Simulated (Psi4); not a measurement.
# PBE/cc-pVDZ run of BNH3F3 (SMILES [NH3+][B-](F)(F)F)

What is the vertical singlet–triplet gap of BNH3F3 at PBE/cc-pVDZ? 

The results are computed with Psi4 1.11.

2 further runs of the same task are left out: 2 set aside as unsound or not needed.

### Step 1. The structure to begin with

BNH3F3: 8 atoms, total charge 0, spin state singlet. As SMILES, `[NH3+][B-](F)(F)F`. The coordinates come from a PBE0-D4/def2-TZVP relaxation.

Bond lengths: N1–B2 1.674 Å, B2–F3 1.368 Å, B2–F4 1.368 Å, B2–F5 1.368 Å, N1–H6 1.015 Å, N1–H7 1.015 Å, N1–H8 1.015 Å. Some angles: N1–B2–F3 104.1°, N1–B2–F4 104.1°, N1–B2–F5 104.1°, F3–B2–F4 114.2°, F3–B2–F5 114.2°, F4–B2–F5 114.2°, B2–N1–H6 110.1°, B2–N1–H7 110.1°, B2–N1–H8 110.1°, H6–N1–H7 108.9°.

### Step 2. Energy and forces at PBE/cc-pVDZ

The input, bf3h3n.xyz:

```xyz
8
BF3H3N
N     -0.501800    -0.052400     0.645700
B      0.531500     0.038700    -0.668100
F      1.521100    -0.860400    -0.378100
F     -0.251400    -0.312100    -1.733900
F      0.943600     1.343300    -0.679400
H     -1.280300     0.587300     0.522000
H     -0.006300     0.194600     1.496700
H     -0.864300    -0.996100     0.739300
```

The input, job.py:

```python
import psi4

psi4.set_memory('1600 MB')
psi4.set_num_threads(1)
psi4.set_output_file('run.log', False)

with open('bf3h3n.xyz') as f:
    atoms = ''.join(f.readlines()[2:])
molecule = psi4.geometry('0 1\n' + atoms + 'symmetry c1')

psi4.set_options({
    'basis': 'cc-pVDZ',
    'puream': True,
    'e_convergence': 1e-09,
    'd_convergence': 1e-08,
    'scf_type': 'pk',
    'dft_radial_points': 99,
    'dft_spherical_points': 590,
})

result, w = psi4.gradient('PBE', return_wfn=True)
psi4.oeprop(w, 'WIBERG_LOWDIN_INDICES', 'LOWDIN_CHARGES', 'DIPOLE')
print('gradient / Eh bohr^-1')
print(result.np.round(6))
print(f'energy = {w.energy():.10f} Eh')
```

Run with:

```sh
python job.py
```

run.log:

```text
[...]
  Running in c1 symmetry.
[...]
  Nuclear repulsion =  191.439123084637203
[...]
  Multiplicity = 1
[...]
  Nalpha       = 21
  Nbeta        = 21
[...]
    Number of basis functions: 85
[...]
   @RKS iter   1:  -380.48277128243529   -2.72250e-01   1.01958e-02 ADIIS/DIIS
[...]
   @RKS iter  11:  -380.76143618035292   -2.04636e-12   3.40336e-09 DIIS
[...]
    Orbital Energies [Eh]
    ---------------------
    Doubly Occupied:
       1A    -24.215732     2A    -24.215699     3A    -24.215688
       4A    -14.086923     5A     -6.591860     6A     -1.074956
       7A     -1.033351     8A     -1.033325     9A     -0.885894
      10A     -0.516758    11A     -0.516745    12A     -0.487023
      13A     -0.427553    14A     -0.407589    15A     -0.407576
      16A     -0.318321    17A     -0.318319    18A     -0.296731
      19A     -0.296715    20A     -0.295713    21A     -0.273269
[...]
  @RKS Final Energy:  -380.76143618035292
   => Energetics <=
    Nuclear Repulsion Energy =            191.4391230846372025
    One-Electron Energy =                -909.7142266312571337
    Two-Electron Energy =                 380.7760102928337460
    DFT Exchange-Correlation Energy =     -43.2623429265667738
    Empirical Dispersion Energy =           0.0000000000000000
    VV10 Nonlocal Energy =                  0.0000000000000000
    Total Energy =                       -380.7614361803529164
[...]
  -Total Gradient:
     Atom            X                  Y                   Z
    ------   -----------------  -----------------  -----------------
       1       -0.005153276024    -0.000406436264     0.006463871241
       2        0.001789518533     0.000123999165    -0.002222400805
       3       -0.012170568549     0.011764939495    -0.004693811571
       4        0.010858007366     0.004617501497     0.012937053017
       5       -0.004665959005    -0.016866350155    -0.000767661228
       6        0.009589840800    -0.007323721041     0.000655182278
       7       -0.005071720820    -0.002776408540    -0.010540253733
       8        0.004769686655     0.010873837057    -0.001851937671
[...]
 Multipole Moments:
 ------------------------------------------------------------------------------------
     Multipole            Electronic (a.u.)      Nuclear  (a.u.)        Total (a.u.)
 ------------------------------------------------------------------------------------
 L = 1.  Multiply by 2.5417464519 to convert [e a0] to [Debye]
 Dipole X            :          2.6868952           -4.1662771           -1.4793820
 Dipole Y            :          0.2368922           -0.3675062           -0.1306140
 Dipole Z            :         -3.4163194            5.2976523            1.8813329
 Magnitude           :                                                    2.3968823
[...]
```

On the terminal:

```text
gradient / Eh bohr^-1
[[-0.005153 -0.000406  0.006464]
 [ 0.00179   0.000124 -0.002222]
 [-0.012171  0.011765 -0.004694]
 [ 0.010858  0.004618  0.012937]
 [-0.004666 -0.016866 -0.000768]
 [ 0.00959  -0.007324  0.000655]
 [-0.005072 -0.002776 -0.01054 ]
 [ 0.00477   0.010874 -0.001852]]
energy = -380.7614361804 Eh
```

Run time: 18 s. Hardware: 1 thread of Intel Xeon 6975P-C (Granite Rapids), shared host; peak memory 0.8 GiB.

### Step 3. The triplet, same level

The input, input.inp:

```
memory 1600 mb

molecule {
  0 3
  N
  B 1 1.673941
  F 2 1.368133 1 104.14444
  F 2 1.368182 3 114.23755 1 -112.93299
  F 2 1.368187 3 114.23723 4 -134.12813
  H 1 1.015175 2 110.08688 3 -179.95366
  H 1 1.015249 6 108.85079 2 120.74247
  H 1 1.015252 6 108.85351 7 118.51466
  units angstrom
  symmetry c1
}

set globals {
  basis                cc-pVDZ
  reference            uks
  puream               true
  e_convergence        1e-09
  d_convergence        1e-08
  scf_type             pk
  dft_radial_points    99
  dft_spherical_points 590
  maxiter              200
}

gradient('pbe')
```

Run with:

```sh
psi4 input.inp input.out -n 1
```

input.out (excerpt; [...] marks lines left out):

```text
[...]
  Running in c1 symmetry.
[...]
  Nuclear repulsion =  191.439138728924348
[...]
  Multiplicity = 3
[...]
  Nalpha       = 22
  Nbeta        = 20
[...]
    Number of basis functions: 85
[...]
   @UKS iter   1:  -380.16770069487859    4.28208e-02   9.25774e-03 ADIIS/DIIS
[...]
   @UKS iter  16:  -380.45593264588354   -3.24007e-12   4.40877e-09 DIIS
[...]
   @S^2 Observed:                2.002012733E+00
[...]
  @UKS Final Energy:  -380.45593264588354
   => Energetics <=
    Nuclear Repulsion Energy =            191.4391387289243482
    One-Electron Energy =                -906.1660724207538351
    Two-Electron Energy =                 377.3396364387048152
    DFT Exchange-Correlation Energy =     -43.0686353927588996
    Empirical Dispersion Energy =           0.0000000000000000
    VV10 Nonlocal Energy =                  0.0000000000000000
    Total Energy =                       -380.4559326458835358
[...]
 Multipole Moments:
 ------------------------------------------------------------------------------------
     Multipole            Electronic (a.u.)      Nuclear  (a.u.)        Total (a.u.)
 ------------------------------------------------------------------------------------
 L = 1.  Multiply by 2.5417464519 to convert [e a0] to [Debye]
 Dipole X            :          0.0000576           -0.0000449            0.0000127
 Dipole Y            :          0.0005902           -0.0002962            0.0002940
 Dipole Z            :          6.8540531           -6.7496699            0.1043831
 Magnitude           :                                                    0.1043836
[...]
  -Total Gradient:
     Atom            X                  Y                   Z
    ------   -----------------  -----------------  -----------------
       1        0.000002432852     0.000031309209    -0.014369424551
       2        0.000005125349    -0.000019087862    -0.030378469642
       3        0.000009353434     0.016379443874     0.004303676982
       4       -0.014143469553    -0.008165785464     0.004300853353
       5        0.014163812325    -0.008149506042     0.004301012145
       6       -0.000050393476    -0.063225382945     0.010618902904
       7        0.054754666236     0.031553627337     0.010601090096
       8       -0.054705807604     0.031640138951     0.010603139161
[...]
```

Wall time 28 s (1 thread of Intel Xeon 6975P-C (Granite Rapids), shared host); peak memory 0.81 GiB.

### Step 4. Outcome

At PBE/cc-pVDZ:

```
                                        quantity          value
                           singlet: total energy  -380.76144 Eh
                          singlet: dipole moment         6.09 D
                            singlet: HOMO energy       -7.44 eV
                            singlet: LUMO energy       -0.40 eV
                          singlet: HOMO–LUMO gap        7.04 eV
               singlet: largest force on an atom     0.903 eV/Å
                           triplet: total energy  -380.45593 Eh
                          triplet: dipole moment         0.27 D
     triplet: HOMO energy (highest over α and β)       -0.88 eV
                                   triplet: ⟨S²⟩          2.002
               triplet: largest force on an atom     3.297 eV/Å
vertical energy of the triplet above the singlet       8.313 eV
```

At this shape the triplet lies 8.31 eV (802 kJ/mol) above the singlet. The largest force (singlet) is 0.90 eV/Å: the shape isn't a stationary point for this species at this level.
